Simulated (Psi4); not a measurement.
# SiCNCl2 (SMILES N#C[Si](Cl)Cl) at UM06-L/def2-SVP, part 2 of 2

Psi4 1.11. The steps go on from the part before.

## 3. The quartet, same level

Input file input.dat:

```
memory 2200 mb

molecule system {
  0 4
  N      1.201600    -1.321300     1.493500
  C      0.679800    -0.711000     0.665600
  Si    -0.019800     0.182100    -0.779800
  Cl    -1.952900    -0.397300    -0.997900
  Cl     0.141100     2.173800    -0.422800
  symmetry c1
}

set basis def2-SVP
set reference uks
set puream true
set e_convergence 1e-09
set d_convergence 1e-08
set scf_type pk
set dft_radial_points 99
set dft_spherical_points 590
set maxiter 100

e, wfn = gradient('m06-l', return_wfn=True)
oeprop(wfn, 'MULLIKEN_CHARGES', 'QUADRUPOLE', 'WIBERG_LOWDIN_INDICES')
```

Started as:

```sh
$ psi4 input.dat output.dat -n 1
```

output.dat:

```text
Psi4 1.11 release

gradient() will perform analytic gradient computation.

   => Loading Basis Set <=

    Name: DEF2-SVP
    Role: ORBITAL
    Keyword: BASIS

         ---------------------------------------------------------
                                   SCF
                              UKS Reference
                        1 Threads,   2098 MiB Core
         ---------------------------------------------------------

  ==> Geometry <==

    Molecular point group: c1
    Full point group: C1

    Geometry (in Angstrom), charge = 0, multiplicity = 4:

       Center              X                  Y                   Z               Mass
    ------------   -----------------  -----------------  -----------------  -----------------
         N            1.515734420317    -1.645567651153     1.837243171978    14.003074004430
         C            0.993934420317    -1.035267651153     1.009343171978    12.000000000000
         SI           0.294334420317    -0.142167651153    -0.436056828022    27.976926534650
         CL          -1.638765579683    -0.721567651153    -0.654156828022    34.968852682000
         CL           0.455234420317     1.849532348847    -0.079056828022    34.968852682000

  Running in c1 symmetry.

  Rotational constants: A =      0.08061  B =      0.07707  C =      0.04155 [cm^-1]
  Rotational constants: A =   2416.69966  B =   2310.36912  C =   1245.73887 [MHz]
  Nuclear repulsion =  295.386725315522369

  Charge       = 0
  Multiplicity = 4
  Electrons    = 61
  Nalpha       = 32
  Nbeta        = 29

  ==> Algorithm <==

  SCF Algorithm Type is PK.
  DIIS enabled.
  MOM disabled.
  Fractional occupation disabled.
  Guess Type is SAD.
  Energy threshold   = 1.00e-09
  Density threshold  = 1.00e-08
  Integral threshold = 1.00e-12

  ==> Primary Basis <==

  Basis Set: DEF2-SVP
    Blend: DEF2-SVP
    Number of shells: 36
    Number of basis functions: 82
    Number of Cartesian functions: 87
    Spherical Harmonics?: true
    Max angular momentum: 2

  ==> DFT Potential <==

   => LibXC <=

    Version 7.1.2

   => Composite Functional: M06-L <=

    M06-L Meta-GGA XC Functional

    Deriv               =              1
    GGA                 =           TRUE
    Meta                =           TRUE

    Exchange Hybrid     =          FALSE
    MP2 Hybrid          =          FALSE

   => Exchange Functionals <=

    1.0000   XC_MGGA_X_M06_L

   => Correlation Functionals <=

    1.0000   XC_MGGA_C_M06_L

   => LibXC Density Thresholds  <==

    XC_MGGA_C_M06_L:  1.00E-12
    XC_MGGA_X_M06_L:  1.00E-15

   => Molecular Quadrature <=

    Radial Scheme          =       TREUTLER
    Pruning Scheme         =           NONE
    Nuclear Scheme         =       TREUTLER

    Blocking Scheme        =         OCTREE
    BS radius alpha        =              1
    Pruning alpha          =              1
    Radial Points          =             99
    Spherical Points       =            590
    Total Points           =         273261
    Total Blocks           =           2068
    Max Points             =            256
    Max Functions          =             75
    Weights Tolerance      =       1.00E-15

  ==> Integral Setup <==

  Using in-core PK algorithm.
   Calculation information:
      Number of atoms:                   5
      Number of AO shells:              36
      Number of primitives:             78
      Number of atomic orbitals:        87
      Number of basis functions:        82

      Integral cutoff                 1.00e-12
      Number of threads:                 1

  Performing in-core PK
  Using 11583812 doubles for integral storage.
  We computed 176262 shell quartets total.
  Whereas there are 222111 unique shell quartets.

  ==> DiskJK: Disk-Based J/K Matrices <==

    J tasked:                  Yes
    K tasked:                   No
    wK tasked:                  No
    Memory [MiB]:              420
    Schwarz Cutoff:          1E-12

  Cached 100.0% of DFT collocation blocks in 1.126 [GiB].

  Minimum eigenvalue in the overlap matrix is 4.0829369508E-03.
  Reciprocal condition number of the overlap matrix is 1.0492221228E-03.
    Using symmetric orthogonalization.

  ==> Pre-Iterations <==

  SCF Guess: Superposition of Atomic Densities via on-the-fly atomic UHF (no occupation information).

   -------------------------
    Irrep   Nso     Nmo
   -------------------------
     A         82      82
   -------------------------
    Total      82      82
   -------------------------

  ==> Iterations <==

                        Total Energy        Delta E     RMS |[F,P]|

   @UKS iter SAD: -1302.02373966365985   -1.30202e+03   0.00000e+00
   @UKS iter   1: -1301.50316693555260    5.20573e-01   1.06281e-02 ADIIS/DIIS
   @UKS iter   2: -1292.14966051287024    9.35351e+00   3.22183e-02 ADIIS/DIIS
   @UKS iter   3: -1301.70276739314704   -9.55311e+00   8.26753e-03 ADIIS/DIIS
   @UKS iter   4: -1302.06191444225647   -3.59147e-01   3.33364e-03 ADIIS/DIIS
   @UKS iter   5: -1302.08667929572221   -2.47649e-02   2.58017e-03 ADIIS/DIIS
   @UKS iter   6: -1302.11172321538402   -2.50439e-02   8.03479e-04 ADIIS/DIIS
   @UKS iter   7: -1302.11419748306662   -2.47427e-03   4.18314e-04 ADIIS/DIIS
   @UKS iter   8: -1302.11509283181454   -8.95349e-04   1.83553e-04 ADIIS/DIIS
   @UKS iter   9: -1302.11524546256010   -1.52631e-04   4.37758e-05 DIIS
   @UKS iter  10: -1302.11525343945459   -7.97689e-06   8.02771e-06 DIIS
   @UKS iter  11: -1302.11525390795441   -4.68500e-07   2.19834e-06 DIIS
   @UKS iter  12: -1302.11525394110276   -3.31484e-08   9.10068e-07 DIIS
   @UKS iter  13: -1302.11525394596447   -4.86170e-09   2.05654e-07 DIIS
   @UKS iter  14: -1302.11525394624664   -2.82171e-10   1.06879e-07 DIIS
   @UKS iter  15: -1302.11525394630894   -6.23004e-11   5.90980e-08 DIIS
   @UKS iter  16: -1302.11525394632736   -1.84173e-11   3.43469e-08 DIIS
   @UKS iter  17: -1302.11525394633463   -7.27596e-12   1.37484e-08 DIIS
   @UKS iter  18: -1302.11525394633486   -2.27374e-13   8.79910e-09 DIIS
  Energy and wave function converged.

  ==> Post-Iterations <==

   Electrons on quadrature grid:
      Nalpha   =   32.0000006515 ; deviation = 6.515e-07
      Nbeta    =   29.0000006948 ; deviation = 6.948e-07
      Ntotal   =   61.0000013463 ; deviation = 1.346e-06

   @Spin Contamination Metric:   9.360066728E-03
   @S^2 Expected:                3.750000000E+00
   @S^2 Observed:                3.759360067E+00
   @S   Expected:                1.500000000E+00
   @S   Observed:                1.500000000E+00

    Orbital Energies [Eh]
    ---------------------

    Alpha Occupied:

       1A   -101.168422     2A   -101.168356     3A    -65.908836
       4A    -14.242106     5A    -10.141918     6A     -9.438916
       7A     -9.438908     8A     -7.149561     9A     -7.149558
      10A     -7.142993    11A     -7.142986    12A     -7.142526
      13A     -7.142521    14A     -5.340639    15A     -3.653123
      16A     -3.652096    17A     -3.651053    18A     -0.959625
      19A     -0.840199    20A     -0.816718    21A     -0.584744
      22A     -0.462425    23A     -0.446308    24A     -0.410060
      25A     -0.401547    26A     -0.387032    27A     -0.362073
      28A     -0.339143    29A     -0.335173    30A     -0.324868
      31A     -0.231563    32A     -0.127675

    Alpha Virtual:

      33A     -0.082959    34A      0.021180    35A      0.026436
      36A      0.035296    37A      0.114293    38A      0.222048
      39A      0.276519    40A      0.333333    41A      0.335094
      42A      0.343815    43A      0.408664    44A      0.468322
      45A      0.479091    46A      0.517204    47A      0.526598
      48A      0.543942    49A      0.595174    50A      0.620037
      51A      0.642646    52A      0.666975    53A      0.703914
      54A      0.710634    55A      0.715548    56A      0.715645
      57A      0.751043    58A      0.766578    59A      0.779829
      60A      0.794952    61A      0.837088    62A      0.838570
      63A      0.899111    64A      0.946375    65A      0.957735
      66A      0.963077    67A      0.973953    68A      1.005442
      69A      1.059877    70A      1.154336    71A      1.336007
      72A      1.358939    73A      1.522589    74A      1.536517
      75A      1.605120    76A      1.625017    77A      2.160491
      78A      2.181364    79A      2.588156    80A      2.812339
      81A      2.833683    82A      3.285592

    Beta Occupied:

       1A   -101.166940     2A   -101.166873     3A    -65.905303
       4A    -14.222196     5A    -10.129351     6A     -9.437909
       7A     -9.437900     8A     -7.147509     9A     -7.147507
      10A     -7.140928    11A     -7.140922    12A     -7.140806
      13A     -7.140801    14A     -5.337897    15A     -3.648678
      16A     -3.648609    17A     -3.646152    18A     -0.894208
      19A     -0.831384    20A     -0.808521    21A     -0.548466
      22A     -0.439334    23A     -0.406484    24A     -0.369460
      25A     -0.352095    26A     -0.347162    27A     -0.330263
      28A     -0.328034    29A     -0.319651

    Beta Virtual:

      30A     -0.274474    31A     -0.158739    32A     -0.051674
      33A     -0.023692    34A      0.033394    35A      0.061125
      36A      0.103217    37A      0.108707    38A      0.215262
      39A      0.280624    40A      0.349117    41A      0.384013
      42A      0.391069    43A      0.455254    44A      0.491400
      45A      0.493422    46A      0.538619    47A      0.541815
      48A      0.587616    49A      0.599369    50A      0.630511
      51A      0.659486    52A      0.674381    53A      0.715303
      54A      0.724402    55A      0.727186    56A      0.729830
      57A      0.766219    58A      0.797817    59A      0.808122
      60A      0.816112    61A      0.851588    62A      0.881408
      63A      0.929067    64A      0.966824    65A      0.967550
      66A      0.975781    67A      0.992026    68A      1.018635
      69A      1.070142    70A      1.192372    71A      1.341687
      72A      1.366995    73A      1.634409    74A      1.639023
      75A      1.690403    76A      1.718767    77A      2.283061
      78A      2.289049    79A      2.670380    80A      2.901351
      81A      2.916985    82A      3.372828

    Final Occupation by Irrep:
              A
    DOCC [    29 ]
    SOCC [     3 ]
    NA   [    32 ]
    NB   [    29 ]

  @UKS Final Energy: -1302.11525394633486

   => Energetics <=

    Nuclear Repulsion Energy =            295.3867253155223693
    One-Electron Energy =               -2383.9610557788855658
    Two-Electron Energy =                 876.2620277550317951
    DFT Exchange-Correlation Energy =     -89.8029512380033594
    Empirical Dispersion Energy =           0.0000000000000000
    VV10 Nonlocal Energy =                  0.0000000000000000
    Total Energy =                      -1302.1152539463348603

  UHF NO Occupations:
  HONO-2 :   30  A 1.0000000
  HONO-1 :   31  A 1.0000000
  HONO-0 :   32  A 1.0000000
  LUNO+0 :   33  A 0.0017908
  LUNO+1 :   34  A 0.0010433
  LUNO+2 :   35  A 0.0009186
  LUNO+3 :   36  A 0.0002657

Computation Completed

Properties will be evaluated at   0.000000,   0.000000,   0.000000 [a0]

Properties computed using the SCF density matrix

 Multipole Moments:

 ------------------------------------------------------------------------------------
     Multipole            Electronic (a.u.)      Nuclear  (a.u.)        Total (a.u.)
 ------------------------------------------------------------------------------------

 L = 1.  Multiply by 2.5417464519 to convert [e a0] to [Debye]
 Dipole X            :         -1.1864158            1.0854580           -0.1009578
 Dipole Y            :          1.2246945           -1.0308961            0.1937984
 Dipole Z            :         -1.1549422            0.6563652           -0.4985770
 Magnitude           :                                                    0.5443614

 ------------------------------------------------------------------------------------

	total time  =         21 seconds =       0.35 minutes

         ------------------------------------------------------------
                                   SCF GRAD
         ------------------------------------------------------------

  ==> Geometry <==

    Molecular point group: c1
    Full point group: C1

    Geometry (in Angstrom), charge = 0, multiplicity = 4:

       Center              X                  Y                   Z               Mass
    ------------   -----------------  -----------------  -----------------  -----------------
         N            1.515734420317    -1.645567651153     1.837243171978    14.003074004430
         C            0.993934420317    -1.035267651153     1.009343171978    12.000000000000
         SI           0.294334420317    -0.142167651153    -0.436056828022    27.976926534650
         CL          -1.638765579683    -0.721567651153    -0.654156828022    34.968852682000
         CL           0.455234420317     1.849532348847    -0.079056828022    34.968852682000

  Nuclear repulsion =  295.386725315522369

  ==> Basis Set <==

  Basis Set: DEF2-SVP
    Blend: DEF2-SVP
    Number of shells: 36
    Number of basis functions: 82
    Number of Cartesian functions: 87
    Spherical Harmonics?: true
    Max angular momentum: 2

  ==> DirectJKGrad: Integral-Direct SCF Gradients <==

    Gradient:                    1
    J tasked:                  Yes
    K tasked:                   No
    wK tasked:                  No
    Integrals threads:           1
    Schwarz Cutoff:          1E-12

  ==> DFT Potential <==

   => LibXC <=

    Version 7.1.2

   => Composite Functional: M06-L <=

    M06-L Meta-GGA XC Functional

    Deriv               =              1
    GGA                 =           TRUE
    Meta                =           TRUE

    Exchange Hybrid     =          FALSE
    MP2 Hybrid          =          FALSE

   => Exchange Functionals <=

    1.0000   XC_MGGA_X_M06_L

   => Correlation Functionals <=

    1.0000   XC_MGGA_C_M06_L

   => LibXC Density Thresholds  <==

    XC_MGGA_C_M06_L:  1.00E-12
    XC_MGGA_X_M06_L:  1.00E-15

   => Molecular Quadrature <=

    Radial Scheme          =       TREUTLER
    Pruning Scheme         =           NONE
    Nuclear Scheme         =       TREUTLER

    Blocking Scheme        =         OCTREE
    BS radius alpha        =              1
    Pruning alpha          =              1
    Radial Points          =             99
    Spherical Points       =            590
    Total Points           =         273261
    Total Blocks           =           2068
    Max Points             =            256
    Max Functions          =             75
    Weights Tolerance      =       1.00E-15

  -Total Gradient:
     Atom            X                  Y                   Z
    ------   -----------------  -----------------  -----------------
       1       -0.128887790812     0.151287347512    -0.206897270063
       2        0.132511323712    -0.157860299315     0.223067627764
       3       -0.028923570938     0.027921988680    -0.019531766189
       4        0.019954620653    -0.001769977773     0.003772845861
       5        0.005383998067    -0.019650897794    -0.000230203833

	total time  =          3 seconds =       0.05 minutes

Properties will be evaluated at   0.000000,   0.000000,   0.000000 [a0]
OEProp: No title given, name of density matrix used for the following properties is 'SCF alpha density'

 Multipole Moments:

 ------------------------------------------------------------------------------------
     Multipole            Electronic (a.u.)      Nuclear  (a.u.)        Total (a.u.)
 ------------------------------------------------------------------------------------

 L = 1.  Multiply by 2.5417464519 to convert [e a0] to [Debye]
 Dipole X            :         -1.1864158            1.0854580           -0.1009578
 Dipole Y            :          1.2246945           -1.0308961            0.1937984
 Dipole Z            :         -1.1549422            0.6563652           -0.4985770
 Magnitude           :                                                    0.5443614

 L = 2.  Multiply by 1.3450342976 to convert [e a0^2] to [Debye ang]
 Quadrupole XX       :       -295.6267878          258.5447193          -37.0820685
 Quadrupole XY       :        -35.2598043           36.4113126            1.1515083
 Quadrupole XZ       :       -149.7398807          147.5857823           -2.1540985
 Quadrupole YY       :       -368.5959207          330.9419845          -37.6539361
 Quadrupole YZ       :         77.1233623          -75.0862408            2.0371215
 Quadrupole ZZ       :       -179.5929149          142.0706228          -37.5222920
 Traceless XX        :        -14.3549134           14.6922771            0.3373637
 Traceless YY        :        -87.3240462           87.0895423           -0.2345039
 Traceless ZZ        :        101.6789596         -101.7818194           -0.1028598

 ------------------------------------------------------------------------------------
  Mulliken Charges: (a.u.)
   Center  Symbol    Alpha    Beta     Spin     Total
       1     N     4.01696  3.01963  0.99733 -0.03660
       2     C     3.47948  2.66432  0.81516 -0.14381
       3    SI     7.15415  6.25361  0.90054  0.59223
       4    CL     8.67470  8.53121  0.14349 -0.20591
       5    CL     8.67470  8.53122  0.14348 -0.20592

   Total alpha = 32.00000, Total beta = 29.00000, Total charge =  0.00000

  Wiberg Bond Indices using Orthogonal Lowdin Orbitals:

  Total Bond Index:
  Irrep: 1 Size: 5 x 5

                 1                   2                   3                   4                   5

    1     0.00000000000000     2.40699582773300     0.21816673681861     0.03915772155275     0.03915856471763
    2     2.40699582773300     0.00000000000000     1.28348936367535     0.11046859378003     0.11046357275645
    3     0.21816673681861     1.28348936367535     0.00000000000000     1.39993801918457     1.39992324893394
    4     0.03915772155275     0.11046859378003     1.39993801918457     0.00000000000000     0.06948907358690
    5     0.03915856471763     0.11046357275645     1.39992324893394     0.06948907358690     0.00000000000000

  Alpha Contribution:
  Irrep: 1 Size: 5 x 5

                 1                   2                   3                   4                   5

    1     0.00000000000000     1.25366606195524     0.16055382474925     0.01663524727931     0.01663383920747
    2     1.25366606195524     0.00000000000000     0.79188518256739     0.04291877677799     0.04291637929577
    3     0.16055382474925     0.79188518256739     0.00000000000000     0.63479975095794     0.63479497307102
    4     0.01663524727931     0.04291877677799     0.63479975095794     0.00000000000000     0.02750482332818
    5     0.01663383920747     0.04291637929577     0.63479497307102     0.02750482332818     0.00000000000000

  Beta Contribution:
  Irrep: 1 Size: 5 x 5

                 1                   2                   3                   4                   5

    1     0.00000000000000     1.15332976577776     0.05761291206936     0.02252247427344     0.02252472551016
    2     1.15332976577776     0.00000000000000     0.49160418110797     0.06754981700204     0.06754719346067
    3     0.05761291206936     0.49160418110797     0.00000000000000     0.76513826822662     0.76512827586293
    4     0.02252247427344     0.06754981700204     0.76513826822662     0.00000000000000     0.04198425025872
    5     0.02252472551016     0.06754719346067     0.76512827586293     0.04198425025872     0.00000000000000

  Atomic Valences:

 #  #
 Irrep: 1
      1:    2.703478850821988
      2:    3.911417357944819
      3:    4.301517368612473
      4:    1.619053408104243
      5:    1.619034459994920

    Psi4 run time: 0:00:24.36
```

Wall time 25 s (1 thread of AMD EPYC 9R45 (Zen 5), shared host); peak memory 1.5 GiB.

## 4. What came out

The summary covers parts 1 to 2.

At UM06-L/def2-SVP:

```
                                        quantity           value
                           doublet: total energy  -1302.33039 Eh
                          doublet: dipole moment          2.51 D
     doublet: HOMO energy (highest over α and β)        -6.47 eV
      doublet: LUMO energy (lowest over α and β)        -4.64 eV
                                   doublet: ⟨S²⟩           0.753
               doublet: largest force on an atom      1.735 eV/Å
                           quartet: total energy  -1302.11525 Eh
                          quartet: dipole moment          1.38 D
     quartet: HOMO energy (highest over α and β)        -3.47 eV
                                   quartet: ⟨S²⟩           3.759
               quartet: largest force on an atom     15.617 eV/Å
vertical energy of the quartet above the doublet        5.854 eV
```

What this shows: At this shape the quartet lies 5.85 eV (135 kcal/mol) above the doublet. The largest force (doublet) is 1.74 eV/Å: the shape isn't a stationary point for this species at this level.
